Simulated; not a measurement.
# CuNi3: what a guessed cell relaxes into, part 3 of 3

Aim: relax a trial structure of CuNi3 and see where it ends.

DFT PBE, scalar-relativistic, plane waves, PAW.

**4. Relaxation on the finer mesh**

The end of the coarse run is made exact in the group found at a tolerance of 0.06 Å and reduced to its primitive cell.

The input, input.yaml:

```yaml
crystal:
  lattice:
    - [4.707835076, 0.0, 0.0]
    - [-2.353917538, 4.0771047726, 0.0]
    - [0.0, 0.0, 2.4007064488]
  atoms:
    - { symbol: Cu, position: [0.0, 0.0, 0.5] }
    - { symbol: Ni, position: [0.5, 0.0, 0.0], spin: -0.3 }
    - { symbol: Ni, position: [0.0, 0.5, 0.0], spin: -0.3 }
    - { symbol: Ni, position: [0.5, 0.5, 0.0], spin: -0.3 }
basis:
  ecutwfc: 420
kpoints:
  mp_grid: { grid: [12, 12, 20] }
hamiltonian:
  xc: pbe
scf:
  occupations: { method: gaussian, width: 0.1 }
output:
  forces: true
  stress: true
  eigenvalues: true
  populations: true
magnetization:
  spin_polarized: true
relax:
  adjacent_minimum: "off"
  f_tol: 0.01
  max_steps: 80
  cell: { stress_tol: 0.05 }
```

Run with:

```sh
dft run input.yaml --threads 1 --pin off --max-ram 2560MiB --backend cpu --events-out ev --progress --plain --runs-dir out
```

Log:

```text
Warning: RAYON_NUM_THREADS=1 ignored (pool sized by the plan → 1); use --threads N
Engine: dft, aarch64-unknown-linux-gnu
Pseudopotentials: kind: paw
Pseudopotential: Cu, paw, valence charge 19, recommended cutoff 420 eV (normal), Cu.paw
Pseudopotential: Ni, paw, valence charge 18, recommended cutoff 420 eV (normal), Ni.paw
Functional definition: PBE
  parameter kappa = 0.804
  parameter beta = 0.06672455060314922
  exchange = pbe_x(kappa = kappa, mu = beta*pi^2/3)
  correlation = pbe_c(beta = beta)
Crystal: 4 atoms, lattice volume = 46.080 Å³
Basis set: ecut = 420 eV, 879 PW (Γ), exchange–correlation on 64×64×36 points (8 copies of the dense FFT grid, shifted against one another)
Bands: 45, of which v1, the nominal top of the filled ones, is band 37 counted from 1 (36 counted from 0)
Symmetry: 24 space group operations
Space group: P6/mmm (ITA 191), of the structure as read, at distance tolerance 3.6e-5 Å
Magnetic group: BNS 191.233 (UNI 1463), of the structure as read, at distance tolerance 3.6e-5 Å
k-points: 209 of 2880
Non-local potential: Cu, projectors of the file, l = 0: 3, l = 1: 2, l = 2: 3, l = 3: 1
Non-local potential: Ni, projectors of the file, l = 0: 3, l = 1: 2, l = 2: 3, l = 3: 1
PAW form: soft (Blöchl's): semilocal exchange-correlation on the pseudo side does not see the compensation charge
PAW one-centre angular grid: Cu, 590 points (default); XC on 64 Gauss nodes
PAW one-centre angular grid: Ni, 590 points (default); XC on 64 Gauss nodes
Initial density: superposition of atomic densities (chi_scale 0.1, normalization cell)
Starting moments: Σ|m| = 0.9 μB on 3 of 4 sites
Initial wavefunctions: pseudopotential atomic-orbital guess
Functional: x = pbe(κ = 0.804, μ = 0.2195149727645171), c = pbe(β = 0.06672455060314922)
SCF iter   1: F=—  HF=-24140.591892 eV  |F-HF|=—  |Δ(HF+E_count)|=         —  Δρ=2.28e-1 (↑2.28e-1 ↓2.00e-1)  dr2=7.49e1  dr2_m=9.37e-2  M=-0.909 μB ∫|m|=0.962 μB  β_m=0.30  ethr=3.10e-3  ⟨swp⟩=5.6  Hψ=59167  notcnv=0  defer=260
Mixer restart at iter 1: flushing history
preconditioner: auto → Kerker (q_TF=auto, 2.946 Å⁻¹)  [metal: Δε(μ)=0.000 eV  Ē_g=7.773 eV  σ=0.100 eV  W_gap=0.00  n_scr=14 (ndim 8)  ℏωp=35.0 eV  f_vac=0.000  D(μ)=9.10/eV (n_scr^D=166)]
spin=Collinear: Kerker preconditioning applied to the charge; magnetization (m = ρ↑ − ρ↓) channel mixes plain (no charge-response kernel on spin).
SCF iter   2: F=—  HF=-24145.498234 eV  |F-HF|=—  |Δ(HF+E_count)|=    4.91e0  Δρ=1.04e-1 (↑1.04e-1 ↓9.35e-2)  dr2=8.33e0  dr2_m=4.92e-2  M=-0.956 μB ∫|m|=0.994 μB  β_m=0.25  ethr=3.10e-3  ⟨swp⟩=3.3  Hψ=51459  notcnv=0  defer=737
SCF iter   3: F=—  HF=-24142.035205 eV  |F-HF|=—  |Δ(HF+E_count)|=    3.46e0  Δρ=2.38e-2 (↑2.38e-2 ↓2.33e-2)  dr2=3.41e-1  dr2_m=1.96e-2  M=-0.927 μB ∫|m|=0.975 μB  β_m=0.38  ethr=3.10e-3  ⟨swp⟩=3.0  Hψ=42350  notcnv=0  defer=842
SCF iter   4: F=—  HF=-24142.754054 eV  |F-HF|=—  |Δ(HF+E_count)|=   7.19e-1  Δρ=3.99e-2 (↑3.99e-2 ↓3.82e-2)  dr2=3.30e0  dr2_m=1.27e-3  M=-0.874 μB ∫|m|=0.946 μB  β_m=0.53  ethr=4.68e-4  ⟨swp⟩=3.0  Hψ=42378  notcnv=0  defer=849  recentre
SCF iter   5: F=—  HF=-24143.574503 eV  |F-HF|=—  |Δ(HF+E_count)|=   8.20e-1  Δρ=3.83e-2 (↑3.83e-2 ↓3.41e-2)  dr2=1.27e0  dr2_m=8.16e-3  M=-0.828 μB ∫|m|=0.901 μB  β_m=0.57  ethr=4.68e-4  ⟨swp⟩=3.2  Hψ=39398  notcnv=0  defer=845
SCF iter   6: F=—  HF=-24143.396490 eV  |F-HF|=—  |Δ(HF+E_count)|=   1.78e-1  Δρ=1.52e-2 (↑1.52e-2 ↓1.30e-2)  dr2=1.76e-1  dr2_m=1.43e-3  M=-0.802 μB ∫|m|=0.883 μB  β_m=0.78  ethr=4.68e-4  ⟨swp⟩=2.4  Hψ=33151  notcnv=0  defer=840
SCF iter   7: F=—  HF=-24143.413208 eV  |F-HF|=—  |Δ(HF+E_count)|=         —  Δρ=1.02e-2 (↑7.26e-3 ↓1.02e-2)  dr2=8.93e-2  dr2_m=2.71e-3  M=-0.717 μB ∫|m|=0.795 μB  β_m=0.78  ethr=2.42e-4  ⟨swp⟩=2.1  Hψ=29826  notcnv=0  defer=840
Mixer restart at iter 7: flushing history
SCF iter   8: F=—  HF=-24143.451368 eV  |F-HF|=—  |Δ(HF+E_count)|=   3.82e-2  Δρ=1.39e-2 (↑1.39e-2 ↓8.27e-3)  dr2=1.12e-1  dr2_m=4.44e-3  M=-0.657 μB ∫|m|=0.731 μB  β_m=0.48  ethr=1.22e-4  ⟨swp⟩=2.4  Hψ=37174  notcnv=0  defer=839
SCF iter   9: F=—  HF=-24143.413324 eV  |F-HF|=—  |Δ(HF+E_count)|=   3.80e-2  Δρ=3.31e-3 (↑3.31e-3 ↓1.16e-3)  dr2=4.60e-3  dr2_m=1.17e-3  M=-0.681 μB ∫|m|=0.754 μB  β_m=0.79  ethr=1.22e-4  ⟨swp⟩=2.1  Hψ=29470  notcnv=0  defer=839
SCF iter  10: F=—  HF=-24143.414631 eV  |F-HF|=—  |Δ(HF+E_count)|=   1.31e-3  Δρ=3.69e-3 (↑3.37e-3 ↓3.69e-3)  dr2=1.02e-2  dr2_m=3.34e-4  M=-0.662 μB ∫|m|=0.731 μB  β_m=0.79  ethr=6.30e-6  ⟨swp⟩=2.0  Hψ=38198  notcnv=0  defer=838
SCF iter  11: F=—  HF=-24143.411667 eV  |F-HF|=—  |Δ(HF+E_count)|=   2.96e-3  Δρ=1.71e-3 (↑1.71e-3 ↓8.27e-4)  dr2=1.14e-3  dr2_m=2.69e-4  M=-0.654 μB ∫|m|=0.722 μB  β_m=0.89  ethr=6.30e-6  ⟨swp⟩=2.0  Hψ=36226  notcnv=0  defer=838
SCF iter  12: F=—  HF=-24143.412254 eV  |F-HF|=—  |Δ(HF+E_count)|=   5.87e-4  Δρ=1.32e-3 (↑1.32e-3 ↓1.04e-3)  dr2=1.70e-3  dr2_m=8.25e-5  M=-0.644 μB ∫|m|=0.709 μB  β_m=0.95  ethr=1.57e-6  ⟨swp⟩=1.7  Hψ=22640  notcnv=0  defer=838
SCF iter  13: F=—  HF=-24143.411987 eV  |F-HF|=—  |Δ(HF+E_count)|=   2.66e-4  Δρ=2.90e-4 (↑2.90e-4 ↓2.36e-4)  dr2=2.15e-6  dr2_m=2.87e-5  M=-0.643 μB ∫|m|=0.707 μB  β_m=0.97  ethr=1.57e-6  ⟨swp⟩=2.0  Hψ=24604  notcnv=0  defer=838
SCF iter  14: F=—  HF=-24143.411983 eV  |F-HF|=—  |Δ(HF+E_count)|=   4.72e-6  Δρ=1.47e-4 (↑1.05e-4 ↓1.47e-4)  dr2=1.56e-5  dr2_m=2.86e-6  M=-0.637 μB ∫|m|=0.700 μB  β_m=0.86  ethr=2.95e-9  ⟨swp⟩=2.0  Hψ=34270  notcnv=0  defer=838
SCF iter  15: F=—  HF=-24143.411983 eV  |F-HF|=—  |Δ(HF+E_count)|=   2.50e-9  Δρ=3.37e-5 (↑3.37e-5 ↓2.92e-5)  dr2=1.17e-6  dr2_m=8.39e-8  M=-0.639 μB ∫|m|=0.703 μB  β_m=0.93  ethr=2.95e-9  ⟨swp⟩=2.0  Hψ=27133  notcnv=0  defer=838
SCF iter  16: F=—  HF=-24143.411983 eV  |F-HF|=—  |Δ(HF+E_count)|=   1.24e-8  Δρ=7.72e-6 (↑7.72e-6 ↓2.38e-6)  dr2=2.06e-8  dr2_m=7.78e-9  M=-0.639 μB ∫|m|=0.703 μB  β_m=0.94  ethr=1.60e-9  ⟨swp⟩=2.0  Hψ=23746  notcnv=0  defer=838
SCF iter  17: F=-24143.411983 eV  HF=-24143.411983 eV  |F-HF|=3.24e-10  |Δ(HF+E_count)|=   1.16e-9  Δρ=1.07e-6 (↑1.02e-6 ↓1.07e-6)  dr2=7.77e-10  dr2_m=1.56e-11  M=-0.639 μB ∫|m|=0.703 μB  ethr=2.82e-11  ⟨swp⟩=8.3  Hψ=79252  notcnv=0
SCF 1 converged in 17 iterations: F = -24143.411983 eV  dr2 = 7.77e-10
relax step   1: F+E_penalty+E_count = -24143.41198254 eV  Δ(F+E_penalty+E_count) = +0.000e0 eV  max|allowed force component| = 1.893e-29 eV/Å  Δτ_max = 0.0000 Å  P = +0.080 GPa  Ω = 46.080 Å³  (17 SCF iters, dr2 threshold 1.00e-7 eV, accepted)
[... 15 lines left out ...]
relax step   2: F+E_penalty+E_count = -24143.41203048 eV  Δ(F+E_penalty+E_count) = -4.794e-5 eV  max|allowed force component| = 1.183e-29 eV/Å  Δτ_max = 0.0000 Å  P = +0.040 GPa  Ω = 46.090 Å³  energy of the carried Pulay correction = -4.545e-6 eV  (7 SCF iters, dr2 threshold 1.60e-7 eV, accepted)
[... 13 lines left out ...]
relax step   3: F+E_penalty+E_count = -24143.41205781 eV  Δ(F+E_penalty+E_count) = -2.733e-5 eV  max|allowed force component| = 6.048e-29 eV/Å  Δτ_max = 0.0000 Å  P = +0.002 GPa  Ω = 46.098 Å³  energy of the carried Pulay correction = -8.430e-6 eV  (8 SCF iters, dr2 threshold 6.85e-8 eV, accepted)
[... 12 lines left out ...]
relax step   4: F+E_penalty+E_count = -24143.41206512 eV  Δ(F+E_penalty+E_count) = -7.314e-6 eV  max|allowed force component| = 7.836e-29 eV/Å  Δτ_max = 0.0000 Å  P = +0.001 GPa  Ω = 46.098 Å³  stress off target by 3.73e-3 GPa  SCF on the basis re-selected at this cell (its energy is not comparable with the rows above)  (8 SCF iters)
basis re-selected at this cell: Δ(F+E_penalty+E_count) = -7.314e-6 eV, ΔP = -0.000 GPa vs the last step (what re-selecting the basis moved, of the pressure what is left beyond the Pulay correction that the steps carried, after the strain that the cell walked since its last selection, with what the two solves' SCF thresholds leave and, on support functions, any second-order correction that the steps lacked; it is no measure of the basis error at this ecutwfc). This SCF's stress stands 3.73e-3 GPa from its target on what of the cell is left free (relax.cell.stress_tol is 5.00e-2 GPa) and its largest allowed force component is 7.84e-29 eV/Å (relax.f_tol is 1.00e-2 eV/Å): within both
SCF converged after 8 iterations
Magnetization: -0.6436 μB (36.1782 up, 36.8218 down)
Absolute magnetization: 0.7082 μB (∫|ρ↑−ρ↓|, with the PAW one-centre terms)
Spin contamination: 0.0053 ħ² per cell (⟨S²⟩ above its minimum at these occupations)
Per-site moments (μB) at R_I (Å): [(-0.004185476252885762, 0.9893287272129555), (-0.22203775381358834, 0.9716566474581586), (-0.22203775381358754, 0.9716566474581586), (-0.22203775381358748, 0.9716566474581586)]
Free energy (F): -24143.412065 eV
Harris-Foulkes:  -24143.412065 eV  (|F-HF|=3.64e-12)
Internal energy: -24143.384379 eV  (E = F + TS)
E sigma→0 (E₀):  -24143.398222 eV
Entropy (-TS):   -0.027686 eV (-6.922 meV/atom)
Fermi energy:    16.843949 eV
--- Per-component energies (eV) ---
  E_band       = -1260.382661
  E_kinetic    = 1148.250853
  E_local      = -14718.732402  (includes V_loc(G=0)·N_el)
  E_nonlocal   = 2303.192175
  E_hartree    = 6243.277099
  E_xc         = -342.704529
  E_vxc        = -441.915418  (∫ρ·V_xc dr)
  E_paw        = -6557.540781  (= ΣΔE_a)
  E_vpaw       = -2037.733598  (= ΣTr[D̂ρ^β])
  E_aug_tail   = 0.001725  (compensation charges beyond the density's cutoff)
  E_ewald      = -12219.128520
  E_smearing   = -0.027686  (= −TS)
  E_closure    = -0.000000  (closes the sum)
  Σ components = -24143.412065   (vs F -24143.412065, Δ=0.00e0)
--- Forces (eV/Å), atoms counted from 1 ---
  atom   1  Cu    -0.00000000    -0.00000000     0.00000000
  atom   2  Ni    -0.00000000    -0.00000000     0.00000000
  atom   3  Ni     0.00000000    -0.00000000     0.00000000
  atom   4  Ni    -0.00000000     0.00000000     0.00000000
  max |Σ_I F_I| component: 5.68e-29 eV/Å
--- Stress (GPa, compression-positive) ---
        0.000171      -0.000000       0.000000
       -0.000000       0.000171       0.000000
        0.000000       0.000000       0.003733
  P = ⅓ Tr σ = 0.0014 GPa (0.014 kbar)
--- Band table (eV; the first three rows and the last of 418) ---
  k-point 0 ↑: bands = ["-95.5571", "-85.9047", "-85.8695", "-85.8695", "-52.9190", "-52.9190", "-52.8725", "-46.5511", "-46.3735", "-46.3735", "-46.2312", "-46.2312", "-46.1967", "-46.1427", "-46.1161", "-46.1161", "8.0568", "12.1300", "12.5917", "12.5917", "13.2151", "14.2750", "14.3395", "14.3395", "14.8071", "14.8071", "15.0274", "15.0274", "15.6712", "16.3714", "16.3714", "16.6187", "16.6187", "16.6199", "16.6199", "16.8736", "16.8819", "17.0284", "17.0284", "17.4543", "22.0337", "22.7413", "22.7413", "33.7911", "34.6267"]
[... 3 lines left out ...]
--- Relaxed structure (3 steps of the walk, 3 accepted, 1 SCFs on fresh bases) ---
  F+E_penalty+E_count = -24143.41206512 eV   max|allowed force component| = 7.836e-29 eV/Å   (the final SCF, on the basis selected at the relaxed cell)
  cell:  # Å, volume = 46.0983 Å³
    - [4.711062533130466, -1.34882745325971e-33, 2.4963872286255816e-20]
    - [-2.355531266565233, 4.079899832508053, -1.2481936143127616e-20]
    - [1.2730040075208708e-20, 1.7195476865172995e-34, 2.398372672031407]
  atoms:
    - { symbol: Cu, position: [-2.445028249710358e-36, -9.226110518157337e-38, 0.5] }
    - { symbol: Ni, position: [0.5, 3.229138681354929e-36, 0.0] }
    - { symbol: Ni, position: [5.551115123125783e-17, 0.5000000000000001, -3.76158192263132e-37] }
    - { symbol: Ni, position: [0.5, 0.5000000000000001, -7.52316384526264e-37] }
--- Löwdin populations: 4 sites ---
  site symbol       q [e]    m [muB]
     0     Cu     18.7426    -0.0077
     1     Ni     17.8256    -0.2196
     2     Ni     17.8256    -0.2196
     3     Ni     17.8256    -0.2196
  spilling = 0.010694 (of n_electrons = 73.000000)
```

Wall time 5.2 min (1 thread of Arm Neoverse V1, shared host); peak memory 0.85 GiB.

The steps of the relaxation:

```
step  E - E(step 1) (eV/cell)  largest force component (eV/Å)  pressure (GPa)  volume (Å³)
   1                   0.0000                          0.0000            0.08        46.08
   2                   0.0000                          0.0000            0.04        46.09
   3                  -0.0001                          0.0000            0.00        46.10
   4                  -0.0001                          0.0000            0.00        46.10
```

Step 1 is the start. Step 4 repeats the geometry before it on a plane-wave basis chosen anew for that cell, so its energy need not be comparable with the rows above.

|  | before | after | change |
| --- | --- | --- | --- |
| a (Å) | 4.708 | 4.711 | +0.1 % |
| b (Å) | 4.708 | 4.711 | +0.1 % |
| c (Å) | 2.401 | 2.398 | -0.1 % |
| volume (Å³/atom) | 11.52 | 11.52 | 0.0 % |
| shortest distance (Å) | 2.354 | 2.356 | +0.1 % |
| space group (0.01 Å) | P6/mmm | P6/mmm | same |

The run keeps the 24 symmetry operations of the start, so it could not have lowered the symmetry.

Per atom:

```csv
atom,moment in the atom's sphere (μB),Löwdin electrons
Cu1,0.00,18.74
Ni2,-0.22,17.83
Ni3,-0.22,17.83
Ni4,-0.22,17.83
```

The Löwdin counts miss 0.78 of the 73 electrons, which the atomic orbitals do not span, so they are no charges.

**5. Changing settings: dispersion d3bjatm, lower_state_search full**

The input, input.yaml:

```yaml
crystal:
  lattice:
    - [4.7110625331, 0.0, 0.0]
    - [-2.3555312666, 4.0798998325, 0.0]
    - [0.0, 0.0, 2.398372672]
  atoms:
    - { symbol: Cu, position: [0.0, 0.0, 0.5] }
    - { symbol: Ni, position: [0.5, 0.0, 0.0], spin: -0.3 }
    - { symbol: Ni, position: [0.0, 0.5, 0.0], spin: -0.3 }
    - { symbol: Ni, position: [0.5, 0.5, 0.0], spin: -0.3 }
basis:
  ecutwfc: 420
kpoints:
  mp_grid: { grid: [12, 12, 20] }
hamiltonian:
  xc: pbe
  dispersion: d3bjatm
scf:
  occupations: { method: gaussian, width: 0.1 }
  lower_state_search: full
output:
  forces: true
  eigenvalues: true
  stress: true
magnetization:
  spin_polarized: true
```

Run with:

```sh
dft run input.yaml --threads 1 --pin off --max-ram 2560MiB --backend cpu --events-out ev --progress --plain --runs-dir out
```

Log (excerpt; [...] marks lines left out):

```text
Warning: RAYON_NUM_THREADS=1 ignored (pool sized by the plan → 1); use --threads N
the run goes by scf.lower_state_search full: where its kind and settings allow, a search for a lower-energy state can add stability tests and further SCF calculations, which can take many times as long as the SCF (see the manual's entry of the key); standard usually adds fewer, off none
[...]
[... 1 set-up line as earlier in the session ...]
[...]
--- Forces (eV/Å), atoms counted from 1 ---
  atom   1  Cu     0.00000000     0.00000000     0.00000000
  atom   2  Ni    -0.00000000     0.00000000     0.00000000
  atom   3  Ni     0.00000000    -0.00000000     0.00000000
  atom   4  Ni     0.00000000     0.00000000     0.00000000
[...]
--- Stress (GPa, compression-positive) ---
       -4.775128       0.000000       0.000000
        0.000000      -4.775128       0.000000
        0.000000       0.000000      -4.784182
  P = ⅓ Tr σ = -4.7781 GPa (-47.781 kbar)
--- Band table (eV; the first three rows and the last of 418) ---
[...]
```

Run time: 5.4 min. Hardware: 1 thread of Arm Neoverse V1, shared host; peak memory 1.1 GiB.

```csv
run,ending,energy change,pressure (GPa),gap (eV),abs. moment (μB),force (eV/Å),cycles,time
step 4,converged,0,0.0,0.00,0.71,0.00,-,5.2 min
variant,converged,-423.2 meV/atom (dispersion and other settings together),-4.8,0.00,0.71,0.00,20,5.4 min
```


**6. Summary of results**

What follows sums up all 3 parts. Changes of volume or cell count from the first structure of part 1.

| quantity | value |
| --- | --- |
| symmetry at the end (tolerance 0.05 Å) | space group P6/mmm (No. 191) |
| conventional cell | a = 4.711 Å, b = 4.711 Å, c = 2.398 Å, α = 90.00°, β = 90.00°, γ = 120.00° |
| volume | 11.52 Å³/atom |
| energy over the elements | +0.23 eV/atom |
| gap on the mesh | none (metal) |
| total moment | -0.64 μB/cell |

In words: The space group P6/mmm (No. 191) is kept, and the volume per atom shrinks by 12.9 % from the first guess. With a positive formation energy it can't be a ground state. No finished test with a distortion of lower symmetry is shown, so the end may be a saddle point. Other magnetic orders were not searched.
